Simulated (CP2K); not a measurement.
# C4H12O4Si (SMILES CO[Si](OC)(OC)OC): a chain of runs, part 2 of 2

CP2K 2026.2. The steps go on from the part before.

## 5. Energy and forces at PDG (run 4)

qs.inp reads:

```
&GLOBAL
   PROJECT_NAME qs
   RUN_TYPE ENERGY_FORCE
   PRINT_LEVEL MEDIUM
&END GLOBAL

&FORCE_EVAL
   METHOD Quickstep
   &DFT
      CHARGE 0
      MULTIPLICITY 1
      # Quickstep
      &QS
         METHOD PDG
         EPS_DEFAULT 1.0E-10
         &SE
            &COULOMB
               CUTOFF [angstrom] 50
               RC_RANGE [angstrom] 0
            &END COULOMB
            &EXCHANGE
               CUTOFF [angstrom] 50
               RC_RANGE [angstrom] 0
            &END EXCHANGE
         &END SE
      &END QS
      &POISSON
         PERIODIC NONE
         POISSON_SOLVER ANALYTIC
      &END POISSON
      # self-consistent field
      &SCF
         SCF_GUESS ATOMIC
         EPS_SCF 1.0E-06
         MAX_SCF 150
         ADDED_MOS 2
         &DIAGONALIZATION
            ALGORITHM STANDARD
         &END DIAGONALIZATION
         &MIXING
            METHOD DIRECT_P_MIXING
            ALPHA 0.4
         &END MIXING
      &END SCF
      &PRINT
         &MOMENTS
            PERIODIC F
            REFERENCE COM
            MAX_MOMENT 1
         &END MOMENTS
         &MO ON
            ENERGIES T
            OCCUPATION_NUMBERS T
            NDIGITS 6
            &EACH
               QS_SCF 0
            &END EACH
            ADD_LAST NUMERIC
         &END MO
         &HIRSHFELD OFF
         &END HIRSHFELD
      &END PRINT
   &END DFT
   &SUBSYS
      # vacuum box
      &CELL
         ABC [angstrom] 21.6 21.4 21.4
         PERIODIC NONE
      &END CELL
      &COORD
         UNIT bohr
         C      3.3437948    -3.1535183    -2.3511481
         O      0.8878878    -2.5399053    -1.5479578
         Si    -0.0360749     0.0119053    -0.1128809
         O     -0.1578866     2.5862036    -1.7804508
         C     -1.9047117     3.2006291    -3.6843688
         O     -2.9195135    -0.5321469     0.7898035
         C     -3.8544933    -2.6928030     2.0180499
         O      2.0422837     0.5295768     2.0867792
         C      2.2613975     2.6714113     3.6416081
         H      3.9169487    -1.9415424    -3.9200176
         H      3.3174331    -5.1192114    -2.9692019
         H      4.6870877    -2.9234441    -0.8062781
         H     -1.5824189     5.1679096    -4.2055930
         H     -3.8326858     2.9649992    -2.9977746
         H     -1.6319675     1.9931130    -5.3352335
         H     -3.3444562    -4.3940857     0.9742030
         H     -3.0505660    -2.8355907     4.0250789
         H     -5.9054697    -2.5138649     2.1057521
         H      0.6677347     2.7848894     4.9479190
         H      2.3134405     4.3878685     2.5033126
         H      4.0161215     2.4836670     4.7058262
      &END COORD
      &TOPOLOGY
         &CENTER_COORDINATES
         &END CENTER_COORDINATES
      &END TOPOLOGY
   &END SUBSYS
   # extra output
   &PRINT
      &FORCES ON
      &END FORCES
   &END PRINT
&END FORCE_EVAL
```

Started as:

```sh
OMP_NUM_THREADS=1 cp2k.psmp qs.inp > qs.out
```

The log of the run:

```text
CP2K| version string:                                       CP2K version 2026.2
[...]
 GLOBAL| Method name                                                        CP2K
[...]
 GLOBAL| Run type                                                   ENERGY_FORCE
[...]
                             - Atoms:                                         21
[...]
                             - Spherical basis functions:                     48
[...]
 Number of electrons:                                                         56
[...]
     1 P_Mix/Diag. 0.40E+00    0.0     0.79851381       -56.5733584632 -5.66E+01
[...]
    16 DIIS/Diag.  0.20E-06    0.0     0.00000068       -70.9548183325 -1.98E-11
  *** SCF run converged in    16 steps ***
  Core-core repulsion energy [eV]:                           6755.63956962961129
  Core Hamiltonian energy [eV]:                             -3071.41026517492173
  Two-electron integral energy [eV]:                       -11230.01620514554816
  Electronic energy [eV]:                                   -8686.41836774769581
  Total energy [eV]:                                        -1930.77879811808475
  Atomic reference energy [eV]:                              1918.53919011139351
  Heat of formation [kcal/mol]:                              -282.25208824477858
[...]
 SE_DIPOLE| Moment [Debye]         -0.00016838      -0.00105642      -0.03010599
 SE_DIPOLE| Derivative [a.u.]       0.00000000       0.00000000       0.00000000
 ENERGY| Total FORCE_EVAL ( QS ) energy [hartree]            -70.954818332509205
 FORCES| Atomic forces [hartree/bohr]
 FORCES|   Atom     x               y               z               |f|
 FORCES|      1 -1.78005487E-02  2.03420350E-02  1.27983403E-02   2.99074479E-02
 FORCES|      2 -4.76434128E-03  5.84049459E-04 -6.78744408E-04   4.84775778E-03
 FORCES|      3  5.63825839E-05 -2.84598083E-04  5.74029928E-04   6.43183817E-04
 FORCES|      4  4.36263439E-03 -5.68705752E-04  1.65529143E-03   4.70063770E-03
 FORCES|      5  9.40108711E-03 -2.03850673E-02  1.96764761E-02   2.98512164E-02
 FORCES|      6  3.50331098E-04  4.26238992E-03 -5.28861933E-04   4.30933807E-03
 FORCES|      7  3.40010274E-02  1.30982003E-02  1.26429060E-02   3.85678077E-02
 FORCES|      8 -3.90815932E-04 -4.49825328E-03 -7.67281897E-04   4.57992808E-03
 FORCES|      9 -1.53700351E-02 -1.37310537E-02 -2.16402961E-02   2.98844814E-02
 FORCES|     10  3.78828155E-03 -2.79708328E-03 -6.72003363E-04   4.75671531E-03
 FORCES|     11 -7.78314265E-04  1.76207376E-03  6.86211879E-04   2.04488723E-03
 FORCES|     12  5.22643751E-03 -2.74646092E-03 -2.92043747E-03   6.58693037E-03
 FORCES|     13  3.52011221E-04 -1.69113109E-03  9.81633817E-04   1.98681685E-03
[...]
```

Run time: 0.47 s. Hardware: 1 thread of Arm Neoverse N1, shared host; peak memory 0.14 GiB.

## 6. Energy and gradient at PDG (run 5)

molecule.inp reads:

```
&GLOBAL
  PROJECT_NAME molecule
  RUN_TYPE ENERGY_FORCE
  PRINT_LEVEL MEDIUM
&END

&FORCE_EVAL
  METHOD QUICKSTEP
  &DFT
    CHARGE 0
    MULTIPLICITY 1
    &QS
      METHOD PDG
      EPS_DEFAULT 1.0E-10
      &SE
        &COULOMB
          CUTOFF [angstrom] 50
          RC_RANGE [angstrom] 0
        &END
        &EXCHANGE
          CUTOFF [angstrom] 50
          RC_RANGE [angstrom] 0
        &END
      &END
    &END
    &POISSON
      PERIODIC NONE
      POISSON_SOLVER ANALYTIC
    &END
    ! self-consistent field
    &SCF
      SCF_GUESS ATOMIC
      EPS_SCF 1.0E-06
      MAX_SCF 150
      ADDED_MOS 2
      &DIAGONALIZATION
        ALGORITHM STANDARD
      &END
      &MIXING
        METHOD DIRECT_P_MIXING
        ALPHA 0.4
      &END
    &END
    &PRINT
      &MOMENTS
        PERIODIC F
        REFERENCE COM
        MAX_MOMENT 1
      &END
      &MO ON
        ENERGIES T
        OCCUPATION_NUMBERS T
        NDIGITS 6
        &EACH
          QS_SCF 0
        &END
        ADD_LAST NUMERIC
      &END
      &HIRSHFELD OFF
      &END
    &END
  &END
  &SUBSYS
    &CELL
      ABC [angstrom] 21.6 21.4 21.4
      PERIODIC NONE
    &END
    &COORD
      UNIT bohr
      C      3.3055127    -3.1467190    -2.4467210
      O      0.8496057    -2.5331061    -1.6435307
      Si    -0.0743569     0.0187045    -0.2084538
      O     -0.1961687     2.5930028    -1.8760237
      C     -1.9429937     3.2074284    -3.7799417
      O     -2.9577956    -0.5253476     0.6942306
      C     -3.8927753    -2.6860038     1.9224770
      O      2.0040016     0.5363761     1.9912063
      C      2.2231154     2.6782106     3.5460352
      H      3.8786667    -1.9347432    -4.0155905
      H      3.2791510    -5.1124121    -3.0647748
      H      4.6488056    -2.9166449    -0.9018510
      H     -1.6207009     5.1747089    -4.3011659
      H     -3.8709679     2.9717984    -3.0933475
      H     -1.6702496     1.9999123    -5.4308064
      H     -3.3827383    -4.3872864     0.8786301
      H     -3.0505660    -2.8355907     4.0250789
      H     -5.9437518    -2.5070656     2.0101792
      H      0.6294527     2.7916886     4.8523461
      H      2.2751584     4.3946677     2.4077397
      H      3.9778395     2.4904663     4.6102533
    &END
    &TOPOLOGY
      &CENTER_COORDINATES
      &END
    &END
  &END
  &PRINT
    &FORCES ON
    &END
  &END
&END
```

Started as:

```sh
OMP_NUM_THREADS=1 cp2k.psmp -i molecule.inp -o molecule.out
```

The log of the run:

```text
CP2K| version string:                                       CP2K version 2026.2
[...]
 GLOBAL| Method name                                                        CP2K
[...]
 GLOBAL| Run type                                                   ENERGY_FORCE
[...]
                             - Atoms:                                         21
[...]
                             - Spherical basis functions:                     48
[...]
 Number of electrons:                                                         56
[...]
     1 P_Mix/Diag. 0.40E+00    0.0     0.79742790       -56.5897583704 -5.66E+01
[...]
    16 DIIS/Diag.  0.29E-06    0.0     0.00000083       -70.9508953223 -2.44E-11
  *** SCF run converged in    16 steps ***
  Core-core repulsion energy [eV]:                           6752.87660415769369
  Core Hamiltonian energy [eV]:                             -3070.95871319125763
  Two-electron integral energy [eV]:                       -11225.17987709531917
  Electronic energy [eV]:                                   -8683.54865173891631
  Total energy [eV]:                                        -1930.67204758122330
  Atomic reference energy [eV]:                              1918.53919011139351
  Heat of formation [kcal/mol]:                              -279.79036218836063
[...]
 SE_DIPOLE| Moment [Debye]          0.00072733      -0.00619538      -0.01394965
 SE_DIPOLE| Derivative [a.u.]       0.00000000       0.00000000       0.00000000
 ENERGY| Total FORCE_EVAL ( QS ) energy [hartree]            -70.950895322293746
 FORCES| Atomic forces [hartree/bohr]
 FORCES|   Atom     x               y               z               |f|
 FORCES|      1 -1.77986715E-02  2.03407566E-02  1.27992418E-02   2.99058468E-02
 FORCES|      2 -4.78408707E-03  5.93974917E-04 -6.88860510E-04   4.86978686E-03
 FORCES|      3  8.62386339E-05 -3.05274615E-04  6.46216348E-04   7.19878643E-04
 FORCES|      4  4.35249582E-03 -5.72667875E-04  1.64577217E-03   4.68836159E-03
 FORCES|      5  9.40763276E-03 -2.03823989E-02  1.96763432E-02   2.98513688E-02
 FORCES|      6 -3.96663936E-05  3.47846986E-03 -1.87145322E-04   3.48372637E-03
 FORCES|      7  4.14356700E-02  1.29107842E-02  2.95559709E-02   5.25086518E-02
 FORCES|      8 -3.94615511E-04 -4.50243635E-03 -7.88222726E-04   4.58791342E-03
 FORCES|      9 -1.53790044E-02 -1.37273810E-02 -2.16360682E-02   2.98843473E-02
 FORCES|     10  3.78790434E-03 -2.79652074E-03 -6.72436855E-04   4.75614538E-03
 FORCES|     11 -7.78604013E-04  1.76191190E-03  6.86924936E-04   2.04509746E-03
 FORCES|     12  5.22549317E-03 -2.74661104E-03 -2.91990688E-03   6.58600844E-03
 FORCES|     13  3.50316256E-04 -1.69154546E-03  9.80884395E-04   1.98649986E-03
[...]
```

Wall time 0.46 s (1 thread of Arm Neoverse N1, shared host); peak memory 0.14 GiB.

## 7. Energy and forces at PDG (run 6)

molecule.inp reads:

```
&GLOBAL
  PROJECT molecule
  RUN_TYPE ENERGY_FORCE
  PRINT_LEVEL MEDIUM
&END GLOBAL

&FORCE_EVAL
  METHOD QS
  &DFT
    &QS
      METHOD PDG
      EPS_DEFAULT 1.0E-10
      &SE
        &COULOMB
          CUTOFF [angstrom] 50
          RC_RANGE [angstrom] 0
        &END COULOMB
        &EXCHANGE
          CUTOFF [angstrom] 50
          RC_RANGE [angstrom] 0
        &END EXCHANGE
      &END SE
    &END QS
    &POISSON
      PERIODIC NONE
      POISSON_SOLVER ANALYTIC
    &END POISSON
    &SCF
      SCF_GUESS ATOMIC
      EPS_SCF 1.0E-06
      MAX_SCF 150
      ADDED_MOS 2
      &DIAGONALIZATION
        ALGORITHM STANDARD
      &END DIAGONALIZATION
      &MIXING
        METHOD DIRECT_P_MIXING
        ALPHA 0.4
      &END MIXING
    &END SCF
    &PRINT
      &MOMENTS
        PERIODIC F
        REFERENCE COM
        MAX_MOMENT 1
      &END MOMENTS
      &MO ON
        ENERGIES T
        OCCUPATION_NUMBERS T
        NDIGITS 6
        &EACH
          QS_SCF 0
        &END EACH
        ADD_LAST NUMERIC
      &END MO
      &HIRSHFELD OFF
      &END HIRSHFELD
    &END PRINT
  &END DFT
  &SUBSYS
    &CELL
      ABC 21.6 21.4 21.4
      PERIODIC NONE
    &END CELL
    &COORD
      UNIT bohr
      C      3.2289486    -3.1331206    -2.6378649
      O      0.7730416    -2.5195076    -1.8346746
      Si    -0.1509211     0.0323030    -0.3995977
      O     -0.2727328     2.6066013    -2.0671676
      C     -2.0195579     3.2210268    -3.9710856
      O     -3.0343597    -0.5117492     0.5030867
      C     -3.9693395    -2.6724053     1.7313331
      O      1.9274375     0.5499746     1.8000624
      C      2.1465512     2.6918090     3.3548913
      H      3.8021025    -1.9211447    -4.2067344
      H      3.2025869    -5.0988137    -3.2559187
      H      4.5722415    -2.9030464    -1.0929949
      H     -1.6972651     5.1883073    -4.4923099
      H     -3.9475320     2.9853969    -3.2844914
      H     -1.7468137     2.0135107    -5.6219503
      H     -3.4593024    -4.3736880     0.6874861
      H     -3.0505660    -2.8355907     4.0250789
      H     -6.0203159    -2.4934672     1.8190352
      H      0.5528885     2.8052871     4.6612022
      H      2.1985943     4.4082662     2.2165958
      H      3.9012753     2.5040647     4.4191094
    &END COORD
    &TOPOLOGY
      &CENTER_COORDINATES
      &END CENTER_COORDINATES
    &END TOPOLOGY
  &END SUBSYS
  &PRINT
    &FORCES ON
    &END FORCES
  &END PRINT
&END FORCE_EVAL
```

Started as:

```sh
OMP_NUM_THREADS=1 cp2k.psmp -i molecule.inp -o molecule.out
```

The log of the run:

```text
CP2K| version string:                                       CP2K version 2026.2
[...]
 GLOBAL| Method name                                                        CP2K
[...]
 GLOBAL| Run type                                                   ENERGY_FORCE
[...]
                             - Atoms:                                         21
[...]
                             - Spherical basis functions:                     48
[...]
 Number of electrons:                                                         56
[...]
     1 P_Mix/Diag. 0.40E+00    0.0     0.79522862       -56.6178495760 -5.66E+01
[...]
    17 DIIS/Diag.  0.17E-06    0.0     0.00000025       -70.9384164649 -3.47E-12
  *** SCF run converged in    17 steps ***
  Core-core repulsion energy [eV]:                           6747.56414587665404
  Core Hamiltonian energy [eV]:                             -3069.97734652538611
  Two-electron integral energy [eV]:                       -11215.83855990751363
  Electronic energy [eV]:                                   -8677.89662647914338
  Total energy [eV]:                                        -1930.33248060248957
  Atomic reference energy [eV]:                              1918.53919011139351
  Heat of formation [kcal/mol]:                              -271.95976101272072
[...]
 SE_DIPOLE| Moment [Debye]          0.00397768      -0.02313134       0.04055269
 SE_DIPOLE| Derivative [a.u.]       0.00000000       0.00000000       0.00000000
 ENERGY| Total FORCE_EVAL ( QS ) energy [hartree]            -70.938416464894317
 FORCES| Atomic forces [hartree/bohr]
 FORCES|   Atom     x               y               z               |f|
 FORCES|      1 -1.77885543E-02  2.03368202E-02  1.28027292E-02   2.98986420E-02
 FORCES|      2 -4.84833511E-03  6.21082770E-04 -7.12332063E-04   4.93958643E-03
 FORCES|      3  2.55705924E-04 -3.05148801E-04  7.94107066E-04   8.88317141E-04
 FORCES|      4  4.31777446E-03 -5.96078589E-04  1.63230364E-03   4.65434218E-03
 FORCES|      5  9.42356122E-03 -2.03734011E-02  1.96723229E-02   2.98476007E-02
 FORCES|      6 -9.83016732E-04  7.08799099E-04  1.97102264E-03   2.31379522E-03
 FORCES|      7  5.11082810E-02  1.37790555E-02  4.99694939E-02   7.27933312E-02
 FORCES|      8 -4.20498395E-04 -4.51262920E-03 -8.61686836E-04   4.61336595E-03
 FORCES|      9 -1.54013068E-02 -1.37148239E-02 -2.16199514E-02   2.98784027E-02
 FORCES|     10  3.78573820E-03 -2.79463826E-03 -6.73498413E-04   4.75346366E-03
 FORCES|     11 -7.80768805E-04  1.76130333E-03  6.89087164E-04   2.04612572E-03
 FORCES|     12  5.22268582E-03 -2.74688118E-03 -2.91784099E-03   6.58297801E-03
 FORCES|     13  3.46129810E-04 -1.69246372E-03  9.79101766E-04   1.98566854E-03
[...]
```

Run time: 0.46 s. Hardware: 1 thread of Arm Neoverse N1, shared host; peak memory 0.14 GiB.

## 8. Results

The summary covers parts 1 to 2.

| quantity | value |
| --- | --- |
| run 1, PDG: total energy | -70.94804 Eh |
| run 1, PDG: dipole moment (of the density that the program reports) | 0.04 D |
| run 1, PDG: HOMO energy (Hartree–Fock orbitals) | -9.71 eV |
| run 1, PDG: LUMO energy (Hartree–Fock orbitals) | 1.91 eV |
| run 1, PDG: HOMO–LUMO gap (Hartree–Fock orbitals) | 11.62 eV |
| run 1, PDG: heat of formation at this unrelaxed shape | -278.0 kcal/mol |
| run 1, PDG: largest force on an atom | 4.603 eV/Å |
| run 2, PDG: total energy | -70.95446 Eh |
| run 2, PDG: heat of formation at this unrelaxed shape | -282.0 kcal/mol |
| run 2, PDG: largest force on an atom | 2.452 eV/Å |
| run 3, PDG: total energy | -70.95633 Eh |
| run 3, PDG: heat of formation at this unrelaxed shape | -283.2 kcal/mol |
| run 3, PDG: largest force on an atom | 1.538 eV/Å |
| run 4, PDG: total energy | -70.95482 Eh |
| run 4, PDG: dipole moment (of the density that the program reports) | 0.03 D |
| run 4, PDG: heat of formation at this unrelaxed shape | -282.3 kcal/mol |
| run 4, PDG: largest force on an atom | 1.983 eV/Å |
| run 5, PDG: total energy | -70.95090 Eh |
| run 5, PDG: dipole moment (of the density that the program reports) | 0.02 D |
| run 5, PDG: heat of formation at this unrelaxed shape | -279.8 kcal/mol |
| run 5, PDG: largest force on an atom | 2.700 eV/Å |
| run 6, PDG: total energy | -70.93842 Eh |
| run 6, PDG: dipole moment (of the density that the program reports) | 0.05 D |
| run 6, PDG: HOMO energy (Hartree–Fock orbitals) | -9.70 eV |
| run 6, PDG: HOMO–LUMO gap (Hartree–Fock orbitals) | 11.61 eV |
| run 6, PDG: heat of formation at this unrelaxed shape | -272.0 kcal/mol |
